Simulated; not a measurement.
# CuRuSe2 (NaFeO2 type): one cell, many starting occupations, part 3 of 4

Task: map the metastable states of CuRuSe2 (NaFeO2 type) by varying the start. Cell and atoms stay fixed. The cell was built by placing the elements on the sites of a structure type; the runs don't test whether it is the stable form.

DFT PBE+U (U_eff = 5 eV on Ru d, around-mean-field double counting), plane waves, PAW. The steps go on from the part before.

## Step 4: Random orbitals: single harmonics, first filling

Input file input.yaml:

```yaml
crystal:
  lattice:
    - [1.90842244, 1.10182821, 6.92830171]
    - [-1.90842244, 1.10182821, 6.92830171]
    - [0.0, -2.20365642, 6.92830171]
  atoms:
    - { symbol: Cu, position: [0.5, 0.5, 0.5] }
    - { symbol: Ru, position: [0.0, 0.0, 0.0], spin: 5.0 }
    - { symbol: Se, position: [0.2667, 0.2667, 0.2667] }
    - { symbol: Se, position: [0.7333, 0.7333, 0.7333] }
basis:
  ecutwfc: 420
  ecutrho_ratio: 4
kpoints:
  mp_grid: { grid: [6, 6, 6] }
hamiltonian:
  xc: pbe
  hubbard:
    sites:
      - { site: 1, l: d, u_eff: 5.0, starting_ns: [{ spin: up, occupation_matrix: s1up }, { spin: down, occupation_matrix: s1down }] }
    double_counting: amf
    occupation_matrices:
      s1up:
        matrix:
          - [0.97, 0.0, 0.0, 0.0, 0.0]
          - [0.0, 0.97, 0.0, 0.0, 0.0]
          - [0.0, 0.0, 0.97, 0.0, 0.0]
          - [0.0, 0.0, 0.0, 0.97, 0.0]
          - [0.0, 0.0, 0.0, 0.0, 0.97]
      s1down:
        matrix:
          - [0.02, 0.0, 0.0, 0.0, 0.0]
          - [0.0, 0.02, 0.0, 0.0, 0.0]
          - [0.0, 0.0, 0.02, 0.0, 0.0]
          - [0.0, 0.0, 0.0, 0.02, 0.0]
          - [0.0, 0.0, 0.0, 0.0, 0.02]
    ns_hold: until_converged
scf:
  occupations: { method: gaussian, width: 0.05 }
  lower_state_search: "off"
  max_iter: 150
output:
  forces: true
  stress: true
  eigenvalues: true
  populations: true
  hubbard: { sites: [{ site: 1, l: d }] }
  write_density: true
  write_potential: true
  elf: true
  volumetric_format: npy
magnetization:
  spin_polarized: true
```

At this filling each channel is wholly full or empty, so no choice of orbitals remains. The typed matrices put 0.97 on the chosen orbitals and 0.02 on the others, and are held until the SCF converges, then released.

Run with:

```sh
$ dft run input.yaml --threads 2 --pin off --max-ram 3072MiB --backend cpu --events-out ev --progress --plain --runs-dir out
```

Log:

```text
Warning: RAYON_NUM_THREADS=2 ignored (pool sized by the plan → 2); use --threads N
basis.fft_grid_basis auto: the FFT boxes are laid along the combinations [[1, -1, 0], [0, 1, 0], [0, -1, 1]] of the cell's own vectors, 3.817, 7.270 and 3.817 Å long. The dense box has 27×50×27 points. Along the cell's own vectors, as sized, it would have 50×50×50, 3.43 times as many. Of the 12 symmetry operations that the crystal satisfies within crystal.symmetry.tolerance (time reversal apart; of a slab, those that keep its plane) the dense box along the cell's own vectors carries 12, and the one as laid loses 8 of those. basis.fft_grid_basis: typed keeps the cell's own vectors: state it where this run's energies or levels are differenced outside the engine with another run's, or held beside a run that keeps those vectors. Those combinations have planes normal to reciprocal vector 3, as the cell's own vectors have. Each planar average written beside output.write_density, output.write_potential has a row for each plane of the box: 27. The volumetric files lie along those combinations, not along the cell's own vectors: a cube or XSF file states them, and fields.json those of NumPy files.
Cu: projections on atomic orbitals take those of the free atom [Ne] 3s2 3p6 3d10 4s1, of charge +0.00 (hamiltonian.pseudopotentials.projection_atoms); the dataset's partial waves leave at most 2.0e-6 of an orbital's norm unspanned inside its sphere
Ru: projections on atomic orbitals take those of the free atom [Ar 3d10] 4s2 4p6 4d7 5s1, of charge +0.00 (hamiltonian.pseudopotentials.projection_atoms); the dataset's partial waves leave at most 8.1e-6 of an orbital's norm unspanned inside its sphere
Se: projections on atomic orbitals take those of the free atom [Ar] 3d10 4s2 4p4, of charge +0.00 (hamiltonian.pseudopotentials.projection_atoms); the dataset's partial waves leave at most 2.3e-6 of an orbital's norm unspanned inside its sphere
Engine: dft, x86_64-unknown-linux-gnu
Pseudopotentials: kind: paw
Pseudopotential: Cu, paw, valence charge 19, recommended cutoff 420 eV (normal), Cu.paw
Pseudopotential: Ru, paw, valence charge 16, recommended cutoff 420 eV (normal), Ru.paw
Pseudopotential: Se, paw, valence charge 16, recommended cutoff 420 eV (normal), Se.paw
Functional definition: PBE
  parameter kappa = 0.804
  parameter beta = 0.06672455060314922
  exchange = pbe_x(kappa = kappa, mu = beta*pi^2/3)
  correlation = pbe_c(beta = beta)
Crystal: 4 atoms, lattice volume = 87.411 Å³
Basis set: ecut = 420 eV, 1697 PW (Γ), FFT grids on a1−a2, a2, −a2+a3, exchange–correlation on 54×100×54 points (8 copies of the dense FFT grid, shifted against one another)
Bands: 44, of which v1, the nominal top of the filled ones, is band 34 counted from 1 (33 counted from 0)
Symmetry: 12 space group operations
Space group: R-3m (ITA 166), of the structure as read, at distance tolerance 4.4e-5 Å
Magnetic group: BNS 166.97 (UNI 1327), of the structure as read, at distance tolerance 4.4e-5 Å
k-points: 32 of 216
Non-local potential: Cu, projectors of the file, l = 0: 3, l = 1: 2, l = 2: 3, l = 3: 1
Non-local potential: Ru, projectors of the file, l = 0: 3, l = 1: 2, l = 2: 2, l = 3: 1
Non-local potential: Se, projectors of the file, l = 0: 2, l = 1: 2, l = 2: 3, l = 3: 1
PAW form: soft (Blöchl's): semilocal exchange-correlation on the pseudo side does not see the compensation charge
PAW one-centre angular grid: Cu, 590 points (default); XC on 64 Gauss nodes
PAW one-centre angular grid: Ru, 590 points (default); XC on 64 Gauss nodes
PAW one-centre angular grid: Se, 590 points (default); XC on 64 Gauss nodes
Initial density: superposition of atomic densities (chi_scale 0.1, normalization cell, long waves kept (reshape's long-wave potential 0.25 eV rms))
Starting moments: Σ|m| = 5 μB on 1 of 4 sites
Initial wavefunctions: pseudopotential atomic-orbital guess
Functional: x = pbe(κ = 0.804, μ = 0.2195149727645171), c = pbe(β = 0.06672455060314922)
SCF iter   1: F=—  HF=-23441.960890 eV  |F-HF|=—  |Δ(HF+E_count)|=         —  Δρ=1.19e-1 (↑1.19e-1 ↓4.09e-2)  dr2=2.82e1  dr2_m=3.91e0  M=2.950 μB ∫|m|=3.253 μB  β_m=0.30  ethr=3.10e-3  ⟨swp⟩=6.0  Hψ=10079  notcnv=0  defer=1
preconditioner: auto → Kerker (q_TF=auto, 2.610 Å⁻¹)  [metal: Δε(μ)=0.007 eV  Ē_g=9.717 eV  σ=0.050 eV  W_gap=0.08  n_scr=28 (ndim 8)  ℏωp=22.1 eV  f_vac=0.037  D(μ)=3.37/eV (n_scr^D=28)]
spin=Collinear: Kerker preconditioning applied to the charge; magnetization (m = ρ↑ − ρ↓) channel mixes plain (no charge-response kernel on spin).
SCF iter   2: F=—  HF=-23439.848613 eV  |F-HF|=—  |Δ(HF+E_count)|=    2.11e0  Δρ=6.94e-2 (↑6.94e-2 ↓4.81e-2)  dr2=3.10e0  dr2_m=2.61e0  M=2.397 μB ∫|m|=2.577 μB  β_m=0.30  ethr=3.10e-3  ⟨swp⟩=2.8  Hψ=5012  notcnv=0  defer=292
preconditioner: auto → Resta (q_TF=auto, 2.610 Å⁻¹)  ε∞=6.7  [insulator: Δε(μ)=0.058 eV  Ē_g=9.256 eV  σ=0.050 eV  W_gap=0.59  n_scr=28 (ndim 8)  ℏωp=22.1 eV  f_vac=0.043  D(μ)=2.51/eV (n_scr^D=22)  ε∞_Penn≈6.7]
spin=Collinear: Resta preconditioning applied to the charge; magnetization (m = ρ↑ − ρ↓) channel mixes plain (no charge-response kernel on spin).
SCF iter   3: F=—  HF=-23439.979504 eV  |F-HF|=—  |Δ(HF+E_count)|=   1.31e-1  Δρ=5.83e-2 (↑4.76e-2 ↓5.83e-2)  dr2=3.50e-1  dr2_m=2.18e0  M=1.778 μB ∫|m|=2.005 μB  β_m=0.30  ethr=3.10e-3  ⟨swp⟩=2.0  Hψ=3705  notcnv=0  defer=311
SCF iter   4: F=—  HF=-23440.284120 eV  |F-HF|=—  |Δ(HF+E_count)|=   3.05e-1  Δρ=4.11e-2 (↑4.11e-2 ↓4.10e-2)  dr2=6.65e-2  dr2_m=1.32e0  M=1.653 μB ∫|m|=1.852 μB  β_m=0.30  ethr=5.23e-4  ⟨swp⟩=2.2  Hψ=3945  notcnv=0  defer=308
SCF iter   5: F=—  HF=-23440.495616 eV  |F-HF|=—  |Δ(HF+E_count)|=   2.11e-1  Δρ=3.38e-2 (↑3.38e-2 ↓3.30e-2)  dr2=3.01e-2  dr2_m=8.83e-1  M=1.467 μB ∫|m|=1.646 μB  β_m=0.30  ethr=9.93e-5  ⟨swp⟩=2.1  Hψ=4415  notcnv=0  defer=309
SCF iter   6: F=—  HF=-23440.636988 eV  |F-HF|=—  |Δ(HF+E_count)|=   1.41e-1  Δρ=2.74e-2 (↑2.74e-2 ↓2.59e-2)  dr2=2.55e-2  dr2_m=5.60e-1  M=1.339 μB ∫|m|=1.487 μB  β_m=0.30  ethr=4.50e-5  ⟨swp⟩=2.1  Hψ=4843  notcnv=0  defer=305
SCF iter   7: F=—  HF=-23440.729378 eV  |F-HF|=—  |Δ(HF+E_count)|=   9.24e-2  Δρ=2.34e-2 (↑2.09e-2 ↓2.34e-2)  dr2=2.87e-2  dr2_m=3.91e-1  M=1.211 μB ∫|m|=1.326 μB  β_m=0.30  ethr=3.81e-5  ⟨swp⟩=2.0  Hψ=3889  notcnv=0  defer=305
SCF iter   8: F=—  HF=-23440.811494 eV  |F-HF|=—  |Δ(HF+E_count)|=   8.21e-2  Δρ=2.03e-2 (↑2.03e-2 ↓1.26e-2)  dr2=2.35e-1  dr2_m=2.01e-1  M=1.220 μB ∫|m|=1.317 μB  β_m=0.30  ethr=3.81e-5  ⟨swp⟩=2.1  Hψ=3871  notcnv=0  defer=300
Mixer restart at iter 8: flushing history
spin-set hold released at iteration 8 (site moments contracting): the magnetisation degrees of freedom join the quasi-Newton model from the next iteration; the mixer history was flushed
SCF iter   9: F=—  HF=-23440.836174 eV  |F-HF|=—  |Δ(HF+E_count)|=   2.47e-2  Δρ=1.72e-2 (↑1.33e-2 ↓1.72e-2)  dr2=4.06e-2  dr2_m=1.86e-1  M=1.058 μB ∫|m|=1.141 μB  β_m=0.48  ethr=3.81e-5  ⟨swp⟩=2.0  Hψ=4381  notcnv=0  defer=302
[... 42 lines left out ...]
SCF iter  49: F=-23442.152447 eV  HF=-23442.152447 eV  |F-HF|=3.65e-8  |Δ(HF+E_count)|=   6.07e-8  Δρ=5.23e-6 (↑4.52e-6 ↓5.23e-6)  dr2=4.82e-8  dr2_m=7.77e-9  M=-0.001 μB ∫|m|=0.002 μB  β_m=0.99  ethr=1.12e-10  ⟨swp⟩=5.3  Hψ=14715  notcnv=0
iter 50 did not close the SCF: its close was put off for a magnetic moment that had not settled (scf_convergence_deferred on its scf_iter line)
SCF iter  50: F=-23442.152447 eV  HF=-23442.152447 eV  |F-HF|=6.81e-8  |Δ(HF+E_count)|=   5.69e-8  Δρ=6.26e-6 (↑6.26e-6 ↓4.65e-6)  dr2=7.10e-8  dr2_m=5.96e-9  M=-0.001 μB ∫|m|=0.001 μB  β_m=1.00  ethr=7.19e-11  ⟨swp⟩=5.1  Hψ=15899  notcnv=0
iter 51 did not close the SCF: its close was put off for a magnetic moment that had not settled (scf_convergence_deferred on its scf_iter line)
SCF iter  51: F=-23442.152447 eV  HF=-23442.152447 eV  |F-HF|=6.67e-8  |Δ(HF+E_count)|=   4.12e-8  Δρ=6.82e-6 (↑3.83e-6 ↓6.82e-6)  dr2=6.61e-8  dr2_m=4.86e-9  M=-0.001 μB ∫|m|=0.001 μB  β_m=0.86  ethr=7.19e-11  ⟨swp⟩=5.0  Hψ=15844  notcnv=0
iter 52 did not close the SCF: its close was put off for a magnetic moment that had not settled (scf_convergence_deferred on its scf_iter line)
SCF iter  52: F=-23442.152447 eV  HF=-23442.152447 eV  |F-HF|=8.03e-8  |Δ(HF+E_count)|=   3.70e-8  Δρ=6.27e-6 (↑4.57e-6 ↓6.27e-6)  dr2=7.46e-8  dr2_m=2.29e-9  M=-0.001 μB ∫|m|=0.001 μB  β_m=0.70  ethr=7.19e-11  ⟨swp⟩=5.2  Hψ=14936  notcnv=0
iter 53 did not close the SCF: its close was put off for a magnetic moment that had not settled (scf_convergence_deferred on its scf_iter line)
SCF iter  53: F=-23442.152447 eV  HF=-23442.152447 eV  |F-HF|=1.09e-8  |Δ(HF+E_count)|=   2.06e-8  Δρ=2.43e-6 (↑1.75e-6 ↓2.43e-6)  dr2=1.06e-8  dr2_m=2.67e-10  M=-0.000 μB ∫|m|=0.000 μB  β_m=0.85  ethr=7.19e-11  ⟨swp⟩=5.0  Hψ=15859  notcnv=0
SCF iter  54: F=-23442.152447 eV  HF=-23442.152447 eV  |F-HF|=7.64e-11  |Δ(HF+E_count)|=   1.87e-9  Δρ=3.58e-7 (↑2.61e-7 ↓3.58e-7)  dr2=1.35e-10  dr2_m=2.10e-11  M=0.000 μB ∫|m|=0.000 μB  ethr=1.58e-11  ⟨swp⟩=5.0  Hψ=14138  notcnv=0
WARN: the starting moments were not kept: the SCF closed with an absolute magnetisation of 4.0e-5 μB, where they sum to 5 μB in size (1 site). That is at most 0.1 of that sum. Measured as dr2_m measures the in/out step, that magnetisation stands 5.1e-10 eV from none, at or under the dr2_threshold of 1.0e-7 eV: it is no larger than a step whose dr2_m would equal this threshold. The system may hold no moment; this SCF shows only that its start led to no more than that. To try another start: raise the starting moments (crystal.atoms[].spin, magnetization.per_species, magnetization.initial_magnetization, or on a non-collinear deck that types none of these the spinor_matrix: blocks that start its atoms; where the total moment is fixed, keep their sum and leave initial_magnetization as it is; typed ones take the place of any that the run laid by itself, positive ones on a crystal's lanthanoids without a Hubbard term where scf.initial_density.shell_occupations: [] is typed) or, if the notice of its spin-set hold's release reads "site moments contracting" or "site moments show no strong build", lengthen the hold (scf.mixing.spin_hold: { on: { confirm: 4 } }). Each may lead to a state that holds a moment. A second SCF, from the converged charge density, with the starting moments and any scf.initial_density.shell_occupations laid on it anew, would have followed, and was not run: the deck does not ask for one (magnetization.retry_lost_moments is false, the default). To let it run, set magnetization.retry_lost_moments: true and run the deck again, where that key's refused combinations let it; where memory then withholds it, that run's warning says so.
SCF 1 converged in 54 iterations: F = -23442.152447 eV  dr2 = 1.35e-10
SCF converged after 54 iterations
Magnetization: 0.0000 μB (33.5000 up, 33.5000 down)
Absolute magnetization: 0.0000 μB (∫|ρ↑−ρ↓|, with the PAW one-centre terms)
Spin contamination: 0.0000 ħ² per cell (⟨S²⟩ above its minimum at these occupations)
Per-site moments (μB) at R_I (Å): [(3.737619341448766e-6, 1.2497528089101255), (4.6568284499796955e-6, 1.0736287535866207), (2.0964946080464243e-6, 1.0736287535866211), (2.0964946080228026e-6, 1.0736287535866207)]
Free energy (F): -23442.152447 eV
Harris-Foulkes:  -23442.152447 eV  (|F-HF|=7.64e-11)
Internal energy: -23442.148128 eV  (E = F + TS)
E sigma→0 (E₀):  -23442.150287 eV
Entropy (-TS):   -0.004319 eV (-1.080 meV/atom)
Fermi energy:    9.294942 eV
--- Per-component energies (eV) ---
  E_band       = -1444.243406
  E_kinetic    = 1044.349212
  E_local      = -11685.687097  (includes V_loc(G=0)·N_el)
  E_nonlocal   = -434.607186
  E_hartree    = 5223.584560
  E_xc         = -480.356849
  E_vxc        = -540.120024  (∫ρ·V_xc dr)
  E_hubbard    = -2.084309  (on-site DFT+U / exact-exchange correction)
  E_vhub       = -4.168622  (the Hubbard potential's part of the band-sum identity)
  E_paw        = -8965.829991  (= ΣΔE_a)
  E_vpaw       = -271.178692  (= ΣTr[D̂ρ^β])
  E_aug_tail   = -0.001149  (compensation charges beyond the density's cutoff)
  E_ewald      = -8141.515319
  E_smearing   = -0.004319  (= −TS)
  E_closure    = -0.000000  (closes the sum)
  Σ components = -23442.152447   (vs F -23442.152447, Δ=0.00e0)
DFT+U double counting: amf (around mean field; hamiltonian.hubbard.double_counting)
--- Specified on-site occupations, and those of the state reported ---
  electrons in the specified blocks: 4.9500 specified, 7.1310 found
  site 1 (l=d) ↓: largest change of an orbital's occupation 0.9377; electrons 0.1000 specified, 3.5655 found; spectral distance 1.6789
  site 1 (l=d) ↑: largest change of an orbital's occupation 0.6103; electrons 4.8500 specified, 3.5655 found; spectral distance 0.8642
--- Forces (eV/Å), atoms counted from 1 ---
  atom   1  Cu     0.00000000     0.00000000     0.00000000
  atom   2  Ru    -0.00000000     0.00000000    -0.00000000
  atom   3  Se    -0.00000000     0.00000000    -0.63217503
  atom   4  Se     0.00000000     0.00000000     0.63217503
  max |Σ_I F_I| component: 2.31e-18 eV/Å
--- Stress (GPa, compression-positive) ---
       -7.080946      -0.000000      -0.000000
       -0.000000      -7.080946       0.000000
       -0.000000       0.000000      -8.390748
  P = ⅓ Tr σ = -7.5175 GPa (-75.175 kbar)
--- Band table (eV; the first three rows and the last of 64) ---
  k-point 0 ↑: bands = ["-101.5222", "-62.4315", "-58.9441", "-58.9441", "-58.9408", "-37.9172", "-37.9172", "-37.9164", "-37.9164", "-37.9149", "-37.9149", "-37.9059", "-37.9059", "-37.9058", "-37.9058", "-32.4635", "-32.4188", "-32.4188", "-3.9542", "-2.8045", "4.0643", "6.2990", "6.2990", "7.7943", "7.8698", "7.8698", "8.2790", "8.2790", "8.3838", "8.3838", "8.4389", "8.5622", "9.2730", "9.2730", "10.9534", "13.1465", "13.1465", "14.3703", "16.9767", "16.9767", "17.5106", "18.7309", "20.3426", "20.4637"]
  k-point 1 ↑: bands = ["-101.5222", "-62.4312", "-58.9442", "-58.9442", "-58.9408", "-37.9174", "-37.9173", "-37.9164", "-37.9162", "-37.9148", "-37.9147", "-37.9060", "-37.9058", "-37.9057", "-37.9055", "-32.4624", "-32.4243", "-32.4200", "-3.7334", "-2.7370", "4.4237", "5.8052", "6.5129", "7.1339", "7.5698", "7.8043", "7.8820", "8.2160", "8.2916", "8.3134", "8.4001", "8.6977", "9.2655", "9.4540", "11.3721", "12.7113", "12.8527", "15.2968", "16.5258", "17.7512", "17.8419", "17.8766", "18.7900", "19.5386"]
  k-point 2 ↑: bands = ["-101.5222", "-62.4307", "-58.9443", "-58.9442", "-58.9407", "-37.9178", "-37.9173", "-37.9165", "-37.9159", "-37.9146", "-37.9145", "-37.9059", "-37.9057", "-37.9055", "-37.9051", "-32.4602", "-32.4351", "-32.4225", "-3.2043", "-2.6333", "4.7949", "5.5410", "5.8024", "7.0176", "7.0889", "7.2810", "8.0216", "8.1864", "8.2103", "8.3594", "8.3930", "8.6831", "9.0337", "9.2027", "11.1293", "12.6454", "13.7052", "14.6053", "14.9571", "16.4085", "18.0147", "18.8218", "19.3163", "19.5465"]
  k-point 31 ↓: bands = ["-101.5222", "-62.4314", "-58.9441", "-58.9441", "-58.9408", "-37.9172", "-37.9172", "-37.9164", "-37.9164", "-37.9149", "-37.9149", "-37.9059", "-37.9059", "-37.9058", "-37.9058", "-32.4635", "-32.4188", "-32.4188", "-3.8732", "-2.9397", "4.8797", "6.2189", "6.3400", "6.3400", "7.9422", "7.9422", "8.0649", "8.0649", "8.2053", "8.2572", "8.2572", "8.8410", "9.5757", "9.5757", "12.9257", "12.9789", "12.9789", "14.3335", "14.9690", "18.0864", "18.0864", "18.6607", "18.6607", "20.2199"]
Occupation matrices written to <dir>
--- Löwdin populations: 4 sites ---
  site symbol       q [e]    m [muB]
     0     Cu     18.4892     0.0000
     1     Ru     15.6868     0.0000
     2     Se     16.3283     0.0000
     3     Se     16.3283     0.0000
  spilling = 0.002499 (of n_electrons = 67.000000)
--- Occupation matrices: 1 shell (run DFT+U table (all-electron-ortho-atomic); ε = 7.07e-4) ---
  Ru1 d_4D: site group D3d (-3m)
  Ru1 d_4D up     Tr n = 3.5655  λ = 0.360 0.360 0.931 0.958 0.958  [2× xz 0.33 (Eg 1.00) Eg(1.00) | z2 1.00 (T2g 1.00) A1g(1.00) | 2× x2-y2 0.33 (T2g 1.00) Eg(1.00)]
  Ru1 d_4D dn     Tr n = 3.5655  λ = 0.360 0.360 0.931 0.958 0.958  [2× xz 0.33 (Eg 1.00) Eg(1.00) | z2 1.00 (T2g 1.00) A1g(1.00) | 2× x2-y2 0.33 (T2g 1.00) Eg(1.00)]
  specified occupation → Ru1 d_4D up: matrix, ‖Δ‖_F = 0.8642, Tr Δ = +1.2845, displaced = 0.6422, d_λ = 0.8642; orbital distance = 0.0000
  specified occupation → Ru1 d_4D dn: matrix, ‖Δ‖_F = 1.6789, Tr Δ = -3.4655, displaced = 1.7327, d_λ = 1.6789; orbital distance = 0.0000
  Tr n, λ and their labels are of the run-group-symmetrised matrices; stabiliser: 24 of 24 elements of G0×{1,Θ} (closed), max defect 3.4e-5 at τ = 1.5e-4
```

Wall time 54 s (2 threads of Intel Xeon Platinum 8375C at 2.90GHz (Ice Lake), shared host); peak memory 0.62 GiB.

End state: no gap, pressure -7.5 GPa, no moment over 0.05 μB in any sphere, largest force component 0.63 eV/Å, 12 symmetry operations imposed. The program reports that the typed filling wasn't kept.

How the shells are filled (orbitals counted by the eigenvalues of the occupation matrices):

| shell | channel | electrons | over 0.8 | 0.2 to 0.8 | under 0.2 |
| --- | --- | --- | --- | --- | --- |
| Ru 4d (atom 2) | up | 3.57 | 3 | 2 | 0 |
| Ru 4d (atom 2) | down | 3.57 | 3 | 2 | 0 |

Axes a, b and c in the maps are those of this run's conventional cell (a, b, c = 3.817, 3.817, 20.785 Å).

Density in a lattice plane of the grid's cell (edges 3.82 and 20.78 Å, at 0.000 of the third edge), which holds Cu and Ru and Se.

Ten even steps from ' ' (0.03 e/Å³) to '@' (64.25 e/Å³):
```
            
            
            
            
::          
            
            
            
            
@@          
            
            
            
            
::          
            
            
            
            
..          
```
Columns run along the first of these edges and rows up along the second, over one cell in 6 and 20 even steps from the bottom left corner. Atoms in the plane (fractional): Cu at (0.00, 0.50), Ru at (0.00, 0.00), Se at (0.00, 0.27), Se at (0.00, 0.73).

ELF in the same plane.

Ten even steps from ' ' (0.03) to '@' (0.91):
```
++..++**++..
    ==**==  
            
##==..  ..==
--%%++  ++%%
##%%--::--%%
    ......  
  ..**%%**..
..  ::==::  
@@::      ::
..  ::==::  
  ..**%%**..
    ......  
##%%--::--%%
--%%++  ++%%
##==..  ..==
            
    ==**==  
++..++**++..
..##::..::##
```
Columns run along the first of these edges and rows up along the second, over one cell in 6 and 20 even steps from the bottom left corner. Atoms in the plane (fractional): Cu at (0.00, 0.50), Ru at (0.00, 0.00), Se at (0.00, 0.27), Se at (0.00, 0.73).

Both are smooth fields of the valence electrons: close to the nuclei they are not physical.

The highest ELF values outside the cores: 0.82 on the Se–Ru line, 0.9 Å from Se; 0.82 in the shell around Se, 0.8 Å from Se; 0.81 beside Se, off the lines to its neighbours, 0.9 Å from Se.

[end of part 3 of 4]
